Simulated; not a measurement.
**Si, 8 atoms: GW on CPU cores**

The task is the GW corrections to the Kohn-Sham levels of Si in a cell of 8 atoms. How long does it take, and what comes out?

Program: development build. Level of theory: DFT, r2SCAN, norm-conserving potentials, task gw. These are calculated values, not measurements.

## (1) The system as given

The structure is cubic, space group Fd-3m (No. 227). Conventional cell: a = 5.437 Å, b = 5.437 Å, c = 5.437 Å, α = 90.00°, β = 90.00°, γ = 90.00°. Si (site symmetry -43m) has 4 Si at 2.35 Å as nearest neighbours.

Structure file:

```cif
data_structure
_symmetry_space_group_name_H-M 'P 1'
_symmetry_Int_Tables_number 1
_cell_length_a 5.4370
_cell_length_b 5.4370
_cell_length_c 5.4370
_cell_angle_alpha 90.000
_cell_angle_beta 90.000
_cell_angle_gamma 90.000
_cell_volume 160.72
loop_
_atom_site_label
_atom_site_type_symbol
_atom_site_fract_x
_atom_site_fract_y
_atom_site_fract_z
_atom_site_occupancy
Si1 Si 0.00000 0.00000 0.00000 1
Si2 Si 0.25000 0.25000 0.25000 1
Si3 Si 0.00000 0.50000 0.50000 1
Si4 Si 0.25000 0.75000 0.75000 1
Si5 Si 0.50000 0.00000 0.50000 1
Si6 Si 0.75000 0.25000 0.75000 1
Si7 Si 0.50000 0.50000 0.00000 1
Si8 Si 0.75000 0.75000 0.25000 1
```

## (2) The calculation

The input, input.yaml:

```yaml
crystal:
  lattice:
    - [5.437, 0, 0]
    - [0, 5.437, 0]
    - [0, 0, 5.437]
  atoms:
    - { symbol: Si, position: [0.0, 0.0, 0.0] }
    - { symbol: Si, position: [0.25, 0.25, 0.25] }
    - { symbol: Si, position: [0.0, 0.5, 0.5] }
    - { symbol: Si, position: [0.25, 0.75, 0.75] }
    - { symbol: Si, position: [0.5, 0.0, 0.5] }
    - { symbol: Si, position: [0.75, 0.25, 0.75] }
    - { symbol: Si, position: [0.5, 0.5, 0.0] }
    - { symbol: Si, position: [0.75, 0.75, 0.25] }
basis:
  ecutwfc: "310 eV"
  precision: f64
  ecutrho_ratio: 4
kpoints:
  mp_grid: { grid: [4, 4, 4], shift: [0, 0, 0] }
hamiltonian:
  xc: r2scan
  pseudopotentials: { kind: nc, accuracy: standard }
scf:
  occupations: { method: fixed }
  convergence: { dr2_threshold: "1e-8 eV" }
gw:
  n_bands: 96
  ecut_chi: "120 eV"
  qp_bands: [v1, c1]
  qp_kpoints: band_edges
```

Started as:

```
$ dft run input.yaml --threads 32 --backend cpu --pin auto --events-out ev
```

The file ev holds the program's event stream: a line an event, wall_s in seconds from launch. Shown abridged and rounded, without the events on hardware, phases and memory, routine notices, empty fields, tables of k points and occupations, and bookkeeping fields. The stream was stored slimmed: long arrays are kept only as their count, sum of squares and largest size, and of events that repeat many times not all were kept.

ev:

```text
{"event":"step_started","wall_s":0.026,"data":{"kind":"gw"}}
{"event":"scf_started","wall_s":0.044,"data":{"index":0,"role":"production"}}
{"event":"scf_iter","wall_s":0.090,"data":{"iter":1,"free_energy_ev":-928.530864,"output_side_evaluated":true,"harris_foulkes_ev":-929.114612,"e_count_term_ev":0.0,"delta":0.04435,"dr2_ev":2.93633,"dr2_onsite_gated":false,"dr2_tau_ev":0.908407,"dr2_pauli_tau_gated":false,"ethr_ev":0.009249,"mixer_reset":false,"v_tau_bounded_points":0,"v_tau_negative_prefactor_points":0,"v_tau_guard_min":0.01467,"v_tau_guard_expectation_ev":0.0,"v_tau_guard_on_finer_grid":false,"rebase_fallback_points":0,"tau_floor_points":0}}
{"event":"scf_iter","wall_s":0.107,"data":{"iter":2,"free_energy_ev":-928.623239,"output_side_evaluated":true,"harris_foulkes_ev":-928.668958,"e_count_term_ev":0.0,"abs_delta_harris_foulkes_plus_count_term_ev":0.445654,"delta":0.02608,"dr2_ev":1.081813,"dr2_onsite_gated":false,"dr2_tau_ev":0.06459,"dr2_pauli_tau_gated":false,"band_drift_ev":0.212731,"ethr_ev":0.009176,"mixer_reset":false,"v_tau_bounded_points":0,"v_tau_negative_prefactor_points":0,"v_tau_guard_min":0.01374,"v_tau_guard_expectation_ev":0.0,"v_tau_guard_on_finer_grid":false,"rebase_fallback_points":0,"tau_floor_points":0}}
{"event":"scf_iter","wall_s":0.138,"data":{"iter":3,"free_energy_ev":-928.686818,"output_side_evaluated":true,"harris_foulkes_ev":-928.682337,"e_count_term_ev":0.0,"abs_delta_harris_foulkes_plus_count_term_ev":0.01338,"delta":0.00214,"dr2_ev":0.006689,"dr2_onsite_gated":false,"dr2_tau_ev":0.002846,"dr2_pauli_tau_gated":false,"band_drift_ev":0.294998,"ethr_ev":2.164e-05,"mixer_reset":false,"v_tau_bounded_points":0,"v_tau_negative_prefactor_points":0,"v_tau_guard_min":0.00223,"v_tau_guard_expectation_ev":0.0,"v_tau_guard_on_finer_grid":false,"rebase_fallback_points":0,"tau_floor_points":0,"period2_ratio":1.936466}}
{"event":"scf_iter","wall_s":0.156,"data":{"iter":4,"free_energy_ev":-928.687403,"output_side_evaluated":true,"harris_foulkes_ev":-928.687325,"e_count_term_ev":0.0,"abs_delta_harris_foulkes_plus_count_term_ev":0.004988,"delta":0.0003643,"dr2_ev":0.0001389,"dr2_onsite_gated":false,"dr2_tau_ev":8.315e-05,"dr2_pauli_tau_gated":false,"band_drift_ev":0.01889,"ethr_ev":2.09e-05,"mixer_reset":false,"v_tau_bounded_points":0,"v_tau_negative_prefactor_points":0,"v_tau_guard_min":0.001148,"v_tau_guard_expectation_ev":0.0,"v_tau_guard_on_finer_grid":false,"rebase_fallback_points":0,"tau_floor_points":0,"period2_ratio":0.992808}}
{"event":"scf_iter","wall_s":0.176,"data":{"iter":5,"free_energy_ev":-928.687435,"output_side_evaluated":true,"harris_foulkes_ev":-928.687433,"e_count_term_ev":0.0,"abs_delta_harris_foulkes_plus_count_term_ev":0.0001078,"delta":7.04e-05,"dr2_ev":4.779e-06,"dr2_onsite_gated":false,"dr2_tau_ev":2.348e-06,"dr2_pauli_tau_gated":false,"band_drift_ev":0.001368,"ethr_ev":4.341e-07,"mixer_reset":false,"v_tau_bounded_points":0,"v_tau_negative_prefactor_points":0,"v_tau_guard_min":0.0009292,"v_tau_guard_expectation_ev":0.0,"v_tau_guard_on_finer_grid":false,"rebase_fallback_points":0,"tau_floor_points":0,"period2_ratio":1.212554}}
{"event":"scf_iter","wall_s":0.195,"data":{"iter":6,"free_energy_ev":-928.687436,"output_side_evaluated":true,"harris_foulkes_ev":-928.687436,"e_count_term_ev":0.0,"abs_delta_harris_foulkes_plus_count_term_ev":2.946e-06,"delta":1.034e-05,"dr2_ev":1.208e-07,"dr2_onsite_gated":false,"dr2_tau_ev":2.513e-08,"dr2_pauli_tau_gated":false,"band_drift_ev":0.0004769,"ethr_ev":1.494e-08,"mixer_reset":false,"v_tau_bounded_points":0,"v_tau_negative_prefactor_points":0,"v_tau_guard_min":0.0009146,"v_tau_guard_expectation_ev":0.0,"v_tau_guard_on_finer_grid":false,"rebase_fallback_points":0,"tau_floor_points":0,"period2_ratio":1.304768}}
{"event":"scf_iter","wall_s":0.249,"data":{"iter":7,"free_energy_ev":-928.687436,"output_side_evaluated":true,"harris_foulkes_ev":-928.687436,"e_count_term_ev":0.0,"abs_delta_harris_foulkes_plus_count_term_ev":4.355e-08,"delta":2.914e-07,"dr2_ev":6.828e-11,"dr2_onsite_gated":false,"dr2_tau_ev":1.234e-10,"dr2_pauli_tau_gated":false,"band_drift_ev":0.0001002,"ethr_ev":3.774e-10,"mixer_reset":false,"v_tau_bounded_points":0,"v_tau_negative_prefactor_points":0,"v_tau_guard_min":0.0009149,"v_tau_guard_expectation_ev":0.0,"v_tau_guard_on_finer_grid":false,"tau_floor_points":0}}
{"event":"scf_done","wall_s":0.249,"data":{"n_iterations":7,"n_hpsi":8109,"n_hpsi_bands":1565,"free_energy_ev":-928.687436,"lagrangian_ev":-928.687436,"components":{"e_band":25.062253,"e_kinetic":332.667487,"e_local":-192.51178,"e_nonlocal":128.210866,"e_hartree":60.391405,"e_xc":-344.377389,"e_vxc":-383.01836,"e_exx":0.0,"e_hubbard":0.0,"e_vhub":0.0,"e_paw":0.0,"e_vpaw":0.0,"e_vtau":18.931189,"e_constraint_dc":0.0,"e_ewald":-913.068025,"e_disp":0.0,"e_smearing":0.0,"e_veff_alias":0.0,"e_penalty":0.0},"n_electrons":32.0,"fermi_energy_ev":6.169291,"magnetization_mub":0.0,"absolute_magnetization_mub":0.0,"n_hpsi_eigenvalue_checks":240,"missing_band_search":"by_band_table","post_processed":false,"stopped_at_budget":false,"ns_held":false,"mixing_algorithm":"MSR1","dielectric_reading":{"verdict":"not_negative","readings":[{"re":0.891389,"abs_im":0.0,"n_memories":2},{"re":0.943514,"abs_im":0.0,"n_memories":3},{"re":0.948559,"abs_im":0.02214,"n_memories":4},{"re":0.834964,"abs_im":0.0,"n_memories":5}],"read_at":"this_close"}}}
{"event":"nscf","wall_s":0.275,"data":{"n_k":10,"n_bands":101,"n_guard_bands":5,"n_alloc":10,"k_batch":1}}
{"event":"nscf","wall_s":1.090,"data":{"n_k":10,"n_bands":106,"n_guard_bands":10,"n_alloc":10,"k_batch":1}}
{"event":"screening_qpoint","wall_s":2.174,"data":{"pass":"gw","iq":1,"n_done":0,"n_q":10}}
{"event":"screening_qpoint","wall_s":2.266,"data":{"pass":"gw","iq":2,"n_done":1,"n_q":10}}
{"event":"screening_qpoint","wall_s":2.421,"data":{"pass":"gw","iq":3,"n_done":2,"n_q":10}}
{"event":"screening_qpoint","wall_s":2.544,"data":{"pass":"gw","iq":4,"n_done":3,"n_q":10}}
{"event":"screening_qpoint","wall_s":2.720,"data":{"pass":"gw","iq":5,"n_done":4,"n_q":10}}
{"event":"screening_qpoint","wall_s":2.928,"data":{"pass":"gw","iq":6,"n_done":5,"n_q":10}}
{"event":"screening_qpoint","wall_s":3.059,"data":{"pass":"gw","iq":7,"n_done":6,"n_q":10}}
{"event":"screening_qpoint","wall_s":3.191,"data":{"pass":"gw","iq":8,"n_done":7,"n_q":10}}
{"event":"screening_qpoint","wall_s":3.379,"data":{"pass":"gw","iq":9,"n_done":8,"n_q":10}}
{"event":"screening_qpoint","wall_s":3.540,"data":{"pass":"gw","iq":10,"n_done":9,"n_q":10}}
{"event":"gw/boundary","wall_s":3.641,"data":{"boundary":"self_energy","done":0,"total":4}}
{"event":"gw/boundary","wall_s":3.651,"data":{"boundary":"qp_solve","done":0,"total":4}}
{"event":"gw/boundary","wall_s":3.739,"data":{"boundary":"qp_solve","done":0,"total":4}}
{"event":"gw/boundary","wall_s":3.885,"data":{"boundary":"self_energy","done":1,"total":4}}
{"event":"gw/boundary","wall_s":3.906,"data":{"boundary":"qp_solve","done":1,"total":4}}
{"event":"gw/boundary","wall_s":4.176,"data":{"boundary":"self_energy","done":2,"total":4}}
{"event":"gw/boundary","wall_s":4.197,"data":{"boundary":"qp_solve","done":2,"total":4}}
{"event":"gw/boundary","wall_s":4.461,"data":{"boundary":"self_energy","done":3,"total":4}}
{"event":"gw/boundary","wall_s":4.478,"data":{"boundary":"qp_solve","done":3,"total":4}}
{"event":"gw/boundary","wall_s":4.647,"data":{"boundary":"qp_solve","done":3,"total":4}}
{"event":"gw_qp","wall_s":4.756,"data":{"qp":{"n":8,"first":[{"outcome":"served","ik":0,"band":16,"eps_ks_ev":6.169291,"sigma_x_ev":-12.737155,"sigma_c_at_ks_ev":1.377387,"sigma_c_at_qp_ev":1.372522,"vxc_ev":-11.381949,"z":0.780608,"e_qp_lin_ev":6.186606,"e_qp_ev":6.186609,"e_qp_source":"root","sigma_c_rises":false,"bands_unlocked_at_k":false},{"outcome":"served","ik":0,"band":17,"eps_ks_ev":7.019707,"sigma_x_ev":-5.269347,"sigma_c_at_ks_ev":-3.135206,"sigma_c_at_qp_ev":-3.230987,"vxc_ev":-8.866931,"z":0.795153,"e_qp_lin_ev":7.387368,"e_qp_ev":7.386304,"e_qp_source":"root","sigma_c_rises":false,"bands_unlocked_at_k":false},{"outcome":"served","ik":1,"band":16,"eps_ks_ev":5.302913,"sigma_x_ev":-12.568682,"sigma_c_at_ks_ev":1.537374,"sigma_c_at_qp_ev":1.528683,"vxc_ev":-11.070214,"z":0.776486,"e_qp_lin_ev":5.333123,"e_qp_ev":5.33313,"e_qp_source":"root","sigma_c_rises":false,"bands_unlocked_at_k":false}]},"qp_z_floor":0.6,"qp_energies_apart_max_ev":0.1,"frontier_bands":{"highest_filled_band":16,"indirect_gap_upper_bound_ev":0.734393,"resolution_ev":9.802e-08,"filled_top_ev":6.169291,"filled_top_k_frac":[0.0,0.0,0.0],"empty_bottom_ev":6.903685,"empty_bottom_k_frac":[0.0,0.0,0.25],"filled_span_ev":2.022834,"empty_span_ev":1.898132,"n_points":10,"n_points_off_mesh":0,"n_points_not_locked":0},"screening_pair_density":{"ecutfock_ratio":1,"fft_box":[18,18,18]},"exchange_pair_density":{"ecutfock_ratio":2,"fft_box":[25,25,25]},"n_bands":96,"n_bands_solved":106,"multiplets_cut":[{"ik":0,"bands_in_whole_multiplets":95,"multiplet_ends_at":98},{"ik":2,"bands_in_whole_multiplets":94,"multiplet_ends_at":98},{"ik":6,"bands_in_whole_multiplets":95,"multiplet_ends_at":98},{"ik":9,"bands_in_whole_multiplets":92,"multiplet_ends_at":100}],"screening_model":"godby_needs","omega_p_ev":16.568885,"static_remainder_magnitude_ev":0.0,"n_sigma_c_evaluations":44,"screening_pairs":[220,640],"sigma_pairs":[74,256],"band_edge_search":{"n_k_stored":10,"n_k_solved":4,"n_passes":1,"edges_judged":["valence_top","conduction_bottom"],"nearest_left_out":[{"edge":"valence_top","ik":6,"band":16,"margin_ev":0.810279,"correction_spread_ev":0.01779},{"edge":"conduction_bottom","ik":2,"band":17,"margin_ev":0.499928,"correction_spread_ev":0.132451}]},"head_treatment":{"kind":"exact_average"},"vxc_subtraction":"valence_only","screening":{"n":132,"squares":14951630.853807,"largest":500.0},"eps_inv_diagonal":{"n":10,"first":[{"iq":0,"star_size":1,"q_frac":[0.0,0.0,0.0],"miller":{"n":1383,"squares":6324.0,"largest":4.0},"wavenumbers_inv_ang":{"n":461,"squares":8445.647128,"largest":5.420407},"eps_inv":{"n":461,"squares":398.55508,"largest":0.998305}},{"iq":1,"star_size":6,"q_frac":[0.0,0.0,0.25],"miller":{"n":1458,"squares":6941.0,"largest":5.0},"wavenumbers_inv_ang":{"n":486,"squares":9253.452442,"largest":5.609591},"eps_inv":{"n":486,"squares":423.59582,"largest":0.998848}},{"iq":2,"star_size":3,"q_frac":[0.0,0.0,-0.5],"miller":{"n":1446,"squares":6953.0,"largest":5.0},"wavenumbers_inv_ang":{"n":482,"squares":9124.744466,"largest":5.572268},"eps_inv":{"n":482,"squares":419.670945,"largest":0.998677}}]}}}
{"event":"finished","wall_s":4.790,"data":{"n_iterations":7,"converged":true,"free_energy_ev":-928.687436,"memory":{"peak_rss_gib":0.942688}}}
{"event":"step_finished","wall_s":4.794,"data":{"kind":"gw"}}
```

Wall time 55 s (32 threads of Arm Neoverse V2 (Grace), shared host); peak memory 0.94 GiB. The event stream spans 5 s; the rest of the wall time lies outside it (start-up, file handling, exit). 

## (3) Derived from the events

Residual in the first SCF:

(pass, log10 dr2): (1, 0.5), (2, 0.0), (3, -2.2), (4, -3.9), (5, -5.3), (6, -6.9), (7, -10.2)

The clock, by part of the run:

```csv
stage,seconds,share (%)
start-up,0.044,1
first SCF,0.21,4
all after it,4.5,95
```

From gw_qp, in eV:

| k | band | KS | Σx | Σc | Vxc | Z | QP | shift |
| --- | --- | --- | --- | --- | --- | --- | --- | --- |
| (0.000, 0.000, 0.000) | 16 | 6.17 | -12.74 | 1.37 | -11.38 | 0.78 | 6.19 | +0.02 |
| (0.000, 0.000, 0.000) | 17 | 7.02 | -5.27 | -3.23 | -8.87 | 0.80 | 7.39 | +0.37 |
| (0.000, 0.000, 0.250) | 16 | 5.30 | -12.57 | 1.53 | -11.07 | 0.78 | 5.33 | +0.03 |
| (0.000, 0.000, 0.250) | 17 | 6.90 | -5.51 | -3.14 | -9.04 | 0.79 | 7.29 | +0.38 |
| (0.000, 0.250, 0.250) | 16 | 5.85 | -12.83 | 1.48 | -11.37 | 0.78 | 5.87 | +0.02 |
| (0.000, 0.250, 0.250) | 17 | 7.53 | -5.24 | -3.34 | -8.96 | 0.79 | 7.92 | +0.39 |
| (-0.500, -0.500, -0.500) | 16 | 4.87 | -13.03 | 1.83 | -11.21 | 0.77 | 4.88 | +0.01 |
| (-0.500, -0.500, -0.500) | 17 | 7.81 | -6.11 | -3.34 | -9.96 | 0.79 | 8.31 | +0.50 |

## (4) What came out

```
                                     quantity                                                      value
               time per pass of the first SCF                                                    0.029 s
                                  free energy                           -928.6874 eV (-116.0859 eV/atom)
                         electrons solved for                                                         32
                            SCF passes in all                                                          7
gap among the listed states, Kohn-Sham and GW                                              0.73, 1.10 eV
                                    wall time  55 s (32 threads of Arm Neoverse V2 (Grace), shared host)
```

In words: Of the time up to the last event, 95 % went to the work after the first SCF. Among the listed states GW opens the gap from 0.73 to 1.10 eV. Mesh, empty bands and the cutoff of the screening are those typed, not converged limits.
